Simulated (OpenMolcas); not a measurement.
# MoF4 (SMILES [F][Mo]([F])([F])[F]), step by step, part 2 of 2

OpenMolcas 26.06. Earlier steps stand in the parts before.

**4. The vertical excitations at CASPT2[IPEA 0](2,5)/ANO-R1 (sfX2C, RICD fitting, ipea shift 0 Eh, pt2 variant RMS, real shift 0.3 Eh, 10 states averaged) (run 11)**

step11.input reads:

```
&gateway
 coord
 5
 angstrom
 Mo      -0.000220      -0.000860       0.000030
 F        0.480980      -0.011910       1.769910
 F        1.825590       0.009750      -0.161390
 F       -1.157170       1.178450      -0.794970
 F       -1.149190      -1.175430      -0.813590
 basis=ANO-R1
 group=NoSym
 ricd

&seward

&rasscf
 fileorb=$CurrDir/step2.RasOrb
 spin=3
 nactel=2 0 0
 inactive=38
 ras2=5
 ciroot=10 10 1
 orblisting=Nothing

&caspt2
 rmultistate=all
 ipea=0
 shift=0.3
 properties
```

On the command line:

```
export MOLCAS_MEM=1860
pymolcas step11.input > step11.log
```

The program printed:

```text
--- Start Module: gateway ---

                                              &GATEWAY

                       available to each process: 1.9 GB of memory, 1 thread

++    Symmetry information:
      ---------------------

                    Character Table for C1

                             E
                    a        1  x, y, xy, Rz, z, xz, Ry, yz, Rx, I
--

++    Basis set information:
      ----------------------

      Basis set label: MO.ANO-R...6S4P3D1F.

      Electronic valence basis set:
      ------------------
      Associated Effective Charge  42.000000 au
      Associated Actual Charge     42.000000 au
      Nuclear Model: Finite nucleus - Gaussian distribution
        Gaussian exponent, Xi/bohr**(-2):  2.14585E+08

      Shell  nPrim  nBasis  Cartesian Spherical Contaminant
         s      23       6        X
         p      16       4        X
         d      12       3                 X
         f       6       1                 X

      Basis set label: F.ANO-R...3S2P1D.

      Electronic valence basis set:
      ------------------
      Associated Effective Charge   9.000000 au
      Associated Actual Charge      9.000000 au
      Nuclear Model: Finite nucleus - Gaussian distribution
        Gaussian exponent, Xi/bohr**(-2):  5.35469E+08

      Shell  nPrim  nBasis  Cartesian Spherical Contaminant
         s      13       3        X
         p       8       2        X
         d       4       1                 X
--

++    Molecular structure info:
      -------------------------

                    ************************************************
                    **** Cartesian Coordinates / bohr, angstrom ****
                    ************************************************

     Center  Label                x              y              z                     x              y              z
        1      MO1             -0.000416      -0.001625       0.000057             -0.000220      -0.000860       0.000030
        2      F2               0.908920      -0.022507       3.344645              0.480980      -0.011910       1.769910
        3      F3               3.449865       0.018425      -0.304983              1.825590       0.009750      -0.161390
        4      F4              -2.186734       2.226948      -1.502276             -1.157170       1.178450      -0.794970
        5      F5              -2.171654      -2.221241      -1.537462             -1.149190      -1.175430      -0.813590

                    ***************************************
                    *    InterNuclear Distances / bohr    *
                    ***************************************

               1 MO1           2 F2            3 F3            4 F4            5 F5
    1 MO1      0.000000
    2 F2       3.466064        0.000000
    3 F3       3.463797        4.447231        0.000000
    4 F4       3.464611        6.175416        6.171089        0.000000
    5 F5       3.464814        6.177325        6.175483        4.448353        0.000000

                    *******************************************
                    *    InterNuclear Distances / angstrom    *
                    *******************************************

               1 MO1           2 F2            3 F3            4 F4            5 F5
    1 MO1      0.000000
    2 F2       1.834162        0.000000
    3 F3       1.832962        2.353373        0.000000
    4 F4       1.833393        3.267889        3.265600        0.000000
    5 F5       1.833501        3.268900        3.267925        2.353967        0.000000
--

            Nuclear Potential Energy            525.27981611 au

--- Stop Module: gateway /rc=_RC_ALL_IS_WELL_ ---
--- Module gateway spent 4 seconds ---

--- Start Module: seward ---

                                              &SEWARD

                       available to each process: 1.9 GB of memory, 1 thread

               SEWARD will generate:
                  Multipole Moment integrals up to order  2
                  Kinetic Energy integrals
                  Nuclear Attraction integrals (finite nuclei - Gaussian type)
                  One-Electron Hamiltonian integrals
                  Velocity integrals
                  Relativistic X2C integrals
                  Orbital angular momentum around ( -0.0002  -0.0007   0.0000 )
                  Velocity quadrupole around ( -0.0002  -0.0007   0.0000 )
                  Atomic mean-field integrals
                  RI decomposed two-electron repulsion integrals stored Cholesky style
                   - acCD auxiliary basis
                   - CD Threshold:   1.00E-04

                   Integrals are discarded if absolute value <: 1.00E-14
                   Integral cutoff threshold is set to       <: 1.00E-16

            Nuclear Potential Energy            525.27981611 au

      Basis set specifications :
      Symmetry species         a
      Basis functions           96

--- Stop Module: seward /rc=_RC_ALL_IS_WELL_ ---
--- Module seward spent 4 seconds ---

--- Start Module: rasscf ---

                                              &RASSCF

                       available to each process: 1.9 GB of memory, 1 thread

      Header of the ONEINT file:
      --------------------------

      OrdInt status: non-squared

[... 78 lines left out ...]
                                         RASSCF iterations: Energy and convergence statistics
[... 20 lines left out ...]
      printout of CI-coefficients larger than  0.05 for root  1
[... 6 lines left out ...]
      printout of CI-coefficients larger than  0.05 for root  2
[... 6 lines left out ...]
      printout of CI-coefficients larger than  0.05 for root  3
[... 6 lines left out ...]
      printout of CI-coefficients larger than  0.05 for root  4
[... 8 lines left out ...]
      printout of CI-coefficients larger than  0.05 for root  5
[... 8 lines left out ...]
      printout of CI-coefficients larger than  0.05 for root  6
[... 9 lines left out ...]
      printout of CI-coefficients larger than  0.05 for root  7
[... 9 lines left out ...]
      printout of CI-coefficients larger than  0.05 for root  8
[... 9 lines left out ...]
      printout of CI-coefficients larger than  0.05 for root  9
[... 9 lines left out ...]
      printout of CI-coefficients larger than  0.05 for root 10
[... 6 lines left out ...]
      Natural orbitals and occupation numbers for root  1
[... 8 lines left out ...]
      Natural orbitals and occupation numbers for root  4
[... 8 lines left out ...]
      Natural orbitals and occupation numbers for root  7
[... 8 lines left out ...]
      Natural orbitals and occupation numbers for root 10
[... 10 lines left out ...]
      RASSCF energy for state 10                  -4444.33638210
[... 13 lines left out ...]
::    RASSCF root number  2 Total energy:  -4444.54296867
[... 2 lines left out ...]
::    RASSCF root number  5 Total energy:  -4444.47113737
[... 2 lines left out ...]
::    RASSCF root number  8 Total energy:  -4444.39461890
[... 2 lines left out ...]
      Von Neumann Entropy (Root   1) =  1.00000
[... 141 lines left out ...]
      Dipole Moment (debye):
[... 200 lines left out ...]
      Von Neumann Entropy (Root   4) =  1.30691
[... 143 lines left out ...]
      Dipole Moment (debye):
[... 200 lines left out ...]
      Von Neumann Entropy (Root   7) =  1.64856
[... 143 lines left out ...]
      Dipole Moment (debye):
[... 200 lines left out ...]
      Von Neumann Entropy (Root  10) =  1.06956
[... 118 lines left out ...]
      Natural orbitals for root   2 are written to the RASORB.2 file
[... 2 lines left out ...]
      Natural orbitals for root   5 are written to the RASORB.5 file
[... 2 lines left out ...]
      Natural orbitals for root   8 are written to the RASORB.8 file
[... 2 lines left out ...]
      Spin density orbitals for root   1 are written to the SPDORB.1 file
[... 2 lines left out ...]
      Spin density orbitals for root   4 are written to the SPDORB.4 file
[... 2 lines left out ...]
      Spin density orbitals for root   7 are written to the SPDORB.7 file
[... 2 lines left out ...]
      Spin density orbitals for root  10 are written to the SPDORB.10 file
[... 128 lines left out ...]
  FINAL CASPT2 RESULT:
[... 7 lines left out ...]
      Reference weight:           0.80803
[... 95 lines left out ...]
  FINAL CASPT2 RESULT:
[... 7 lines left out ...]
      Reference weight:           0.80742
[... 94 lines left out ...]
  FINAL CASPT2 RESULT:
[... 7 lines left out ...]
      Reference weight:           0.80773
[... 94 lines left out ...]
  FINAL CASPT2 RESULT:
[... 7 lines left out ...]
      Reference weight:           0.80908
[... 95 lines left out ...]
  FINAL CASPT2 RESULT:
[... 7 lines left out ...]
      Reference weight:           0.80908
[... 94 lines left out ...]
  FINAL CASPT2 RESULT:
[... 7 lines left out ...]
      Reference weight:           0.80880
[... 94 lines left out ...]
  FINAL CASPT2 RESULT:
[... 7 lines left out ...]
      Reference weight:           0.80880
[... 96 lines left out ...]
  FINAL CASPT2 RESULT:
[... 7 lines left out ...]
      Reference weight:           0.80590
[... 95 lines left out ...]
  FINAL CASPT2 RESULT:
[... 7 lines left out ...]
      Reference weight:           0.80589
[... 96 lines left out ...]
  FINAL CASPT2 RESULT:
[... 7 lines left out ...]
      Reference weight:           0.80826
[... 98 lines left out ...]
::    RMS-CASPT2 Root  2     Total energy:  -4445.64298888
[... 2 lines left out ...]
::    RMS-CASPT2 Root  5     Total energy:  -4445.56341062
[... 2 lines left out ...]
::    RMS-CASPT2 Root  8     Total energy:  -4445.49912878
[... 31 lines left out ...]
        Conf  SGUGA info        Occupation    Coefficient         Weight
[... 4 lines left out ...]
  The CI coefficients for the MIXED state nr.   2
--------------------------------------------------------------------------------
 CI COEFFICIENTS LARGER THAN  5.00E-02
  Occupation of active orbitals, and spin coupling
  of open shells. (u,d: Spin up or down).
  SGUGA info is (Midvert:IsyUp:UpperWalk/LowerWalk)
        Conf  SGUGA info        Occupation    Coefficient         Weight
           1  ( 1:1:   1/   1)   uu000           0.737881       0.544468
           2  ( 2:1:   1/   1)   u0u00           0.670044       0.448959
          10  ( 3:1:   3/   1)   000uu          -0.070010       0.004901

  The CI coefficients for the MIXED state nr.   3
--------------------------------------------------------------------------------
 CI COEFFICIENTS LARGER THAN  5.00E-02
  Occupation of active orbitals, and spin coupling
  of open shells. (u,d: Spin up or down).
  SGUGA info is (Midvert:IsyUp:UpperWalk/LowerWalk)
        Conf  SGUGA info        Occupation    Coefficient         Weight
           1  ( 1:1:   1/   1)   uu000          -0.227203       0.051621
           2  ( 2:1:   1/   1)   u0u00           0.306482       0.093931
           5  ( 2:1:   1/   2)   0uu00           0.924359       0.854440

  The CI coefficients for the MIXED state nr.   4
--------------------------------------------------------------------------------
 CI COEFFICIENTS LARGER THAN  5.00E-02
  Occupation of active orbitals, and spin coupling
  of open shells. (u,d: Spin up or down).
  SGUGA info is (Midvert:IsyUp:UpperWalk/LowerWalk)
        Conf  SGUGA info        Occupation    Coefficient         Weight
           3  ( 2:1:   2/   1)   u00u0          -0.575238       0.330899
           4  ( 2:1:   3/   1)   u000u           0.682386       0.465651
           6  ( 2:1:   2/   2)   0u0u0           0.355790       0.126586
           7  ( 2:1:   3/   2)   0u00u          -0.212275       0.045061
           8  ( 3:1:   1/   1)   00uu0           0.176327       0.031091

  The CI coefficients for the MIXED state nr.   5
--------------------------------------------------------------------------------
 CI COEFFICIENTS LARGER THAN  5.00E-02
  Occupation of active orbitals, and spin coupling
  of open shells. (u,d: Spin up or down).
  SGUGA info is (Midvert:IsyUp:UpperWalk/LowerWalk)
        Conf  SGUGA info        Occupation    Coefficient         Weight
           3  ( 2:1:   2/   1)   u00u0           0.693761       0.481304
           4  ( 2:1:   3/   1)   u000u           0.581341       0.337958
           7  ( 2:1:   3/   2)   0u00u          -0.244865       0.059959
           8  ( 3:1:   1/   1)   00uu0          -0.170867       0.029196
           9  ( 3:1:   2/   1)   00u0u          -0.300900       0.090541

  The CI coefficients for the MIXED state nr.   6
--------------------------------------------------------------------------------
 CI COEFFICIENTS LARGER THAN  5.00E-02
  Occupation of active orbitals, and spin coupling
  of open shells. (u,d: Spin up or down).
  SGUGA info is (Midvert:IsyUp:UpperWalk/LowerWalk)
        Conf  SGUGA info        Occupation    Coefficient         Weight
           3  ( 2:1:   2/   1)   u00u0          -0.121971       0.014877
           4  ( 2:1:   3/   1)   u000u           0.350056       0.122539
           6  ( 2:1:   2/   2)   0u0u0          -0.222783       0.049632
           7  ( 2:1:   3/   2)   0u00u           0.611702       0.374179
           8  ( 3:1:   1/   1)   00uu0          -0.606766       0.368165
           9  ( 3:1:   2/   1)   00u0u           0.265718       0.070606

  The CI coefficients for the MIXED state nr.   7
--------------------------------------------------------------------------------
 CI COEFFICIENTS LARGER THAN  5.00E-02
  Occupation of active orbitals, and spin coupling
  of open shells. (u,d: Spin up or down).
  SGUGA info is (Midvert:IsyUp:UpperWalk/LowerWalk)
        Conf  SGUGA info        Occupation    Coefficient         Weight
           3  ( 2:1:   2/   1)   u00u0           0.329479       0.108557
           4  ( 2:1:   3/   1)   u000u           0.147526       0.021764
           6  ( 2:1:   2/   2)   0u0u0           0.308481       0.095161
           7  ( 2:1:   3/   2)   0u00u           0.619713       0.384044
           8  ( 3:1:   1/   1)   00uu0           0.602672       0.363214
           9  ( 3:1:   2/   1)   00u0u           0.165098       0.027257

  The CI coefficients for the MIXED state nr.   8
--------------------------------------------------------------------------------
 CI COEFFICIENTS LARGER THAN  5.00E-02
  Occupation of active orbitals, and spin coupling
  of open shells. (u,d: Spin up or down).
  SGUGA info is (Midvert:IsyUp:UpperWalk/LowerWalk)
        Conf  SGUGA info        Occupation    Coefficient         Weight
           3  ( 2:1:   2/   1)   u00u0           0.234065       0.054786
           4  ( 2:1:   3/   1)   u000u          -0.144956       0.021012
           6  ( 2:1:   2/   2)   0u0u0           0.650280       0.422864
           7  ( 2:1:   3/   2)   0u00u          -0.227736       0.051864
           8  ( 3:1:   1/   1)   00uu0          -0.348116       0.121185
           9  ( 3:1:   2/   1)   00u0u           0.572961       0.328285

  The CI coefficients for the MIXED state nr.   9
--------------------------------------------------------------------------------
 CI COEFFICIENTS LARGER THAN  5.00E-02
  Occupation of active orbitals, and spin coupling
  of open shells. (u,d: Spin up or down).
  SGUGA info is (Midvert:IsyUp:UpperWalk/LowerWalk)
        Conf  SGUGA info        Occupation    Coefficient         Weight
           3  ( 2:1:   2/   1)   u00u0           0.097814       0.009568
           4  ( 2:1:   3/   1)   u000u           0.176282       0.031075
           6  ( 2:1:   2/   2)   0u0u0          -0.552007       0.304712
           7  ( 2:1:   3/   2)   0u00u          -0.291363       0.084893
           8  ( 3:1:   1/   1)   00uu0           0.295210       0.087149
           9  ( 3:1:   2/   1)   00u0u           0.694691       0.482596

  The CI coefficients for the MIXED state nr.  10
--------------------------------------------------------------------------------
 CI COEFFICIENTS LARGER THAN  5.00E-02
  Occupation of active orbitals, and spin coupling
  of open shells. (u,d: Spin up or down).
  SGUGA info is (Midvert:IsyUp:UpperWalk/LowerWalk)
        Conf  SGUGA info        Occupation    Coefficient         Weight
           1  ( 1:1:   1/   1)   uu000           0.051953       0.002699
          10  ( 3:1:   3/   1)   000uu           0.997542       0.995089

--

--- Stop Module: caspt2 /rc=_RC_ALL_IS_WELL_ ---
           step11.caspt2.molden.8 step11.caspt2.molden.9 step11.caspt2.molden.10 step11.Pt2Orb.1 step11.Pt2Orb.3 step11.Pt2Orb.2 step11.Pt2Orb.4 step11.Pt2Orb.5 step11.Pt2Orb.6
           step11.Pt2Orb.7 step11.Pt2Orb.8 step11.Pt2Orb.9 step11.Pt2Orb.10 xmldump
--- Module caspt2 spent 19 seconds ---

.##################.
.# Happy landing! #.
.##################.

    Timing: Wall=34.92 User=31.69 System=3.02
```

Wall time 35 s (1 thread of Arm Neoverse V2, shared host); peak memory 0.28 GiB.

The roots found:

```tsv
excited state	energy (eV)
1	0.257
2	0.686
3	2.419
4	2.423
5	3.060
6	3.063
7	4.172
8	4.176
9	6.029
```

**5. All runs side by side**

```tsv
run	level	integral approximation	task	partner	energy (Eh)	dipole moment (D) of the reference	wall time
1	ROHF/ANO-R0 (sfX2C)	none	energy	base	-4443.827505	0.01	6.9 s
2	CASSCF(2,5)/ANO-R1 (sfX2C, RICD fitting, 10 states averaged)	RICD	excited	base	-4444.554361	0.01	27 s
3	CASSCF(2,5)/ANO-R1 (sfX2C, RICD fitting, multiplet size 3, 10 states averaged)	RICD	magnetism	base	-4444.554361	–	16 s
4	CASPT2[IPEA 0](2,5)/ANO-R1 (sfX2C, RICD fitting, ipea shift 0 Eh, multiplet size 3, pt2 variant XMS, 10 states averaged)	RICD	magnetism	base	-4445.672334	–	30 s
5	PC-NEVPT2(2,5)/ANO-R1 (sfX2C, RICD fitting, pt2 variant QD-PC-NEVPT2, 10 states averaged)	RICD	excited	base	-4445.635070	0.01	28 s
6	MC-PDFT[tPBE](2,5)/ANO-R1 (sfX2C, RICD fitting, 10 states averaged)	RICD	excited	base	-4447.626536	0.01	25 s
7	CASPT2[IPEA 0](2,5)/ANO-R1 (sfX2C, RICD fitting, ipea shift 0 Eh, pt2 variant SS)	RICD	energy	other spin	-4445.624032	0.01	21 s
8	SC-NEVPT2(2,5)/ANO-R1 (sfX2C, RICD fitting, pt2 variant SC-NEVPT2)	RICD	energy	other spin	-4445.618417	0.01	20 s
9	CASPT2[IPEA 0](2,5)/ANO-R1 (sfX2C, RICD fitting, ipea shift 0 Eh, pt2 variant SS)	RICD	energy	base	-4445.649357	0.11	25 s
10	SC-NEVPT2(2,5)/ANO-R1 (sfX2C, RICD fitting, pt2 variant SC-NEVPT2)	RICD	energy	base	-4445.630395	0.11	24 s
11	CASPT2[IPEA 0](2,5)/ANO-R1 (sfX2C, RICD fitting, ipea shift 0 Eh, pt2 variant RMS, real shift 0.3 Eh, 10 states averaged)	RICD	excited	base	-4445.652437	0.01	35 s
```

**6. Summary of results**

What follows sums up all 2 parts.

| quantity | value |
| --- | --- |
| run 11, CASPT2[IPEA 0](2,5)/ANO-R1: energy of the lowest of 10 roots | -4445.65244 Eh |
| run 11, CASPT2[IPEA 0](2,5)/ANO-R1: dipole moment (CASSCF density) | 0.01 D |
| run 11, CASPT2[IPEA 0](2,5)/ANO-R1: lowest excitation energy within this active space | 0.26 eV |
| vertical energy of the singlet above the triplet, CASPT2[IPEA 0](2,5)/ANO-R1 | 0.689 eV |
| vertical energy of the singlet above the triplet, SC-NEVPT2(2,5)/ANO-R1 | 0.326 eV |

**Reading.** At CASPT2[IPEA 0](2,5)/ANO-R1: at this shape the singlet lies 0.69 eV (66.5 kJ/mol) above the triplet. At SC-NEVPT2(2,5)/ANO-R1: at this shape the singlet lies 0.33 eV (7.5 kcal/mol) above the triplet. In run 1 the basis is minimal, so the values are rough. All runs together took 4.3 min, the longest 35 s.
